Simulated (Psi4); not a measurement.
# AgI (SMILES [Ag][I]) at M06-L/def2-TZVPD (core potential, ints tolerance 1e-12, sweep point 6)

Aim: the vertical ionisation energy of AgI at M06-L/def2-TZVPD (core potential, ints tolerance 1e-12, sweep point 6), from 2 runs. 

Program for the calculation: Psi4 1.11.

4 further runs of the same task are left out: 4 set aside as unsound or not needed.

## (1) The molecule

AgI: 2 atoms, total charge 0, spin state singlet. As SMILES, `[Ag][I]`. The bond length is the measured one.

Bond lengths: Ag1–I2 2.545 Å.

## (2) A single-point energy at M06-L/def2-TZVPD (core potential, ints tolerance 1e-12, sweep point 6)

The input, calc.inp:

```
memory 1600 mb

molecule {
  0 1
  Ag     0.00000000     0.00000000     0.00000000
  I      0.00000000     0.00000000     4.80863678
  units au
  symmetry c1
}

set {
  basis                def2-TZVPD
  puream               true
  scf_type             direct
  dft_radial_points    99
  dft_spherical_points 590
  ints_tolerance       1e-12
  maxiter              60
}

energy_value, wavefunction = energy('m06-l', return_wfn=True)
print_variables()
```

Launch:

```sh
$ psi4 -i calc.inp -o calc.out -n 1
```

calc.out:

```text
[...]
    !!!  WARNING: ECP capability is in beta. Please check occupations closely.  !!!
[...]
  Running in c1 symmetry.
[...]
  Nuclear repulsion =   98.780594528497545
[...]
  Multiplicity = 1
[...]
  Nalpha       = 22
  Nbeta        = 22
[...]
    Number of basis functions: 99
[...]
   @DF-RKS iter   1:  -444.12001991318209   -1.34761e+00   1.36000e-02 ADIIS/DIIS
[...]
   @RKS iter  13:  -445.01774607651470   -1.93211e-10   1.50805e-07 DIIS
[...]
    Orbital Energies [Eh]
    ---------------------
    Doubly Occupied:
       1A     -6.725877     2A     -4.761141     3A     -4.752085
       4A     -4.752085     5A     -3.679796     6A     -2.292240
       7A     -2.287132     8A     -2.287132     9A     -1.834110
      10A     -1.831614    11A     -1.831614    12A     -1.824471
      13A     -1.824465    14A     -0.609284    15A     -0.338392
      16A     -0.323041    17A     -0.323041    18A     -0.310771
      19A     -0.310767    20A     -0.244819    21A     -0.209897
      22A     -0.209897
[...]
  @RKS Final Energy:  -445.01774607651470
   => Energetics <=
    Nuclear Repulsion Energy =             98.7805945284975451
    One-Electron Energy =                -976.8189892596840309
    Two-Electron Energy =                 469.7285602713689627
    DFT Exchange-Correlation Energy =     -36.7079116166971673
    Empirical Dispersion Energy =           0.0000000000000000
    VV10 Nonlocal Energy =                  0.0000000000000000
    Total Energy =                       -445.0177460765146975
[...]
 Multipole Moments:
 ------------------------------------------------------------------------------------
     Multipole            Electronic (a.u.)      Nuclear  (a.u.)        Total (a.u.)
 ------------------------------------------------------------------------------------
 L = 1.  Multiply by 2.5417464519 to convert [e a0] to [Debye]
 Dipole X            :         -0.0000441            0.0000000           -0.0000441
 Dipole Y            :         -0.0000113            0.0000000           -0.0000113
 Dipole Z            :         -7.1584324            5.3769450           -1.7814873
 Magnitude           :                                                    1.7814873
[...]
```

Run time: 15 s. Hardware: 1 thread of Intel Xeon Platinum 8259CL at 2.50GHz (Skylake/Cascade Lake), shared host; peak memory 0.87 GiB.

## (3) The doublet cation

The input, agi.dat:

```
memory 1.6 GB

molecule m {
  1 2
  Ag     0.00000000     0.00000000     0.00000000
  I      0.00000000     0.00000000     4.80863678
  units au
  symmetry c1
}

set basis def2-TZVPD
set reference uks
set puream true
set scf_type direct
set dft_radial_points 99
set dft_spherical_points 590
set ints_tolerance 1e-12
set maxiter 150

E, wfn = energy('m06-l', return_wfn=True)
print_variables()
```

Launch:

```sh
$ psi4 -n 1 agi.dat agi.out
```

agi.out:

```text
[...]
    !!!  WARNING: ECP capability is in beta. Please check occupations closely.  !!!
[...]
  Running in c1 symmetry.
[...]
  Nuclear repulsion =   98.780594528497545
[...]
  Multiplicity = 2
[...]
  Nalpha       = 22
  Nbeta        = 21
[...]
    Number of basis functions: 99
[...]
   @DF-UKS iter   1:  -443.30767128223533   -5.35264e-01   1.60965e-02 ADIIS/DIIS
[...]
   @UKS iter  13:  -444.69715579152421   -1.38357e-10   1.76271e-07 DIIS
[...]
   @S^2 Observed:                7.541148539E-01
[...]
    Orbital Energies [Eh]
    ---------------------
    Alpha Occupied:
       1A     -7.004986     2A     -5.044228     3A     -5.032862
       4A     -5.025532     5A     -3.899389     6A     -2.512538
       7A     -2.509285     8A     -2.503811     9A     -2.117646
      10A     -2.115831    11A     -2.109949    12A     -2.100191
      13A     -2.099625    14A     -0.887338    15A     -0.566805
      16A     -0.552070    17A     -0.541733    18A     -0.527676
      19A     -0.527650    20A     -0.492448    21A     -0.475720
      22A     -0.456397
    Alpha Virtual:
      23A     -0.299748    24A     -0.178614    25A     -0.172314
[...]
  @UKS Final Energy:  -444.69715579152421
   => Energetics <=
    Nuclear Repulsion Energy =             98.7805945284975451
    One-Electron Energy =                -965.8492135851661260
    Two-Electron Energy =                 458.8626730281740151
    DFT Exchange-Correlation Energy =     -36.4912097630296586
    Empirical Dispersion Energy =           0.0000000000000000
    VV10 Nonlocal Energy =                  0.0000000000000000
    Total Energy =                       -444.6971557915242101
[...]
 Multipole Moments:
 ------------------------------------------------------------------------------------
     Multipole            Electronic (a.u.)      Nuclear  (a.u.)        Total (a.u.)
 ------------------------------------------------------------------------------------
 L = 1.  Multiply by 2.5417464519 to convert [e a0] to [Debye]
 Dipole X            :         -0.0000117            0.0000000           -0.0000117
 Dipole Y            :         -0.0000369            0.0000000           -0.0000369
 Dipole Z            :         -6.4123661            5.3769450           -1.0354211
 Magnitude           :                                                    1.0354211
[...]
```

It took 20 s on 1 thread of Intel Xeon Platinum 8259CL at 2.50GHz (Skylake/Cascade Lake), shared host; peak memory 0.87 GiB.

## (4) What came out

At M06-L/def2-TZVPD (core potential, ints tolerance 1e-12, sweep point 6):

| quantity | value |
| --- | --- |
| singlet AgI: total energy | -445.01775 Eh |
| singlet AgI: dipole moment | 4.53 D |
| singlet AgI: HOMO energy | -5.71 eV |
| singlet AgI: LUMO energy | -3.23 eV |
| singlet AgI: HOMO–LUMO gap | 2.48 eV |
| doublet cation: total energy | -444.69716 Eh |
| doublet cation: HOMO energy (highest over α and β) | -12.14 eV |
| doublet cation: LUMO energy (lowest over α and β) | -11.80 eV |
| doublet cation: ⟨S²⟩ | 0.754 |
| vertical ionisation energy (to the doublet cation) | 8.724 eV |

What this shows: Removing an electron at fixed nuclei costs 8.72 eV (201 kcal/mol). The negative HOMO energy of the first species, 5.71 eV, lies 3.01 eV below that difference.
